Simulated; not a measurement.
# YIn: the cost of one run

Computed with an electronic-structure code (DFT PBE, scalar-relativistic, plane waves, PAW, unless a step's input says otherwise).

1 further run of the same task is left out (set aside as unsound or not needed).

### 1 The starting structure

The structure is tetragonal, space group P4/mmm (No. 123). Conventional cell: a = 3.530 Å, b = 3.530 Å, c = 4.275 Å, α = 90.00°, β = 90.00°, γ = 90.00°. Y (site symmetry 4/mmm) has 8 In at 3.29 Å and 4 Y at 3.53 Å as nearest neighbours. In (site symmetry 4/mmm) is surrounded by 8 Y at 3.29 Å and 4 In at 3.53 Å.

Coordinates:

```xyz
2
Lattice="3.5296 0.0000 0.0000 0.0000 3.5296 0.0000 0.0000 0.0000 4.2745" Properties=species:S:1:pos:R:3 pbc="T T T"
Y     0.0000    0.0000    0.0000
In    1.7648    1.7648    2.1373
```

It goes back to an entry of the Materials Project, which need not be the stable form.

This cell was relaxed beforehand with the same method: volume 26.63 Å³/atom, gap on the mesh none (metal).

### 2 The scan

The energy is mapped over two homogeneous strains (x along [1 0 0], y along [0 1 0], z along [0 0 1] of the conventional cell).

First coordinate, engineering shear strain xy: 9 values from −8 to 8 %. Second coordinate, strain +e along x and -e along y: 9 values from −4 to 4 %.

Nothing else is relaxed (symmetry fixes all fractional coordinates). Energies count from the relaxed crystal. Points are written as (first, second).

### 3 Point (−6 %, −4 %)

Contents of input.yaml:

```yaml
crystal:
  lattice:
    - [3.3884444147, -0.105888888, 0.0]
    - [-0.105888888, 3.6708147825, 0.0]
    - [0.0, 0.0, 4.2745246696]
  atoms:
    - { symbol: "Y", position: [0.0, 0.0, 0.0] }
    - { symbol: In, position: [0.5, 0.5, 0.5] }
basis:
  ecutwfc: 420
kpoints:
  mp_grid: { grid: [12, 12, 10] }
hamiltonian:
  xc: pbe
scf:
  occupations: { method: gaussian, width: 0.15 }
output:
  forces: true
  stress: true
  eigenvalues: true
```

Started as:

```
$ dft run input.yaml --threads 1 --pin off --max-ram 2048MiB --backend cpu --events-out ev --progress --plain --runs-dir out
```

What time and memory should one allow on 1 thread of Arm Neoverse V1, shared host?

About 18 s, with a peak of 0.57 GiB.
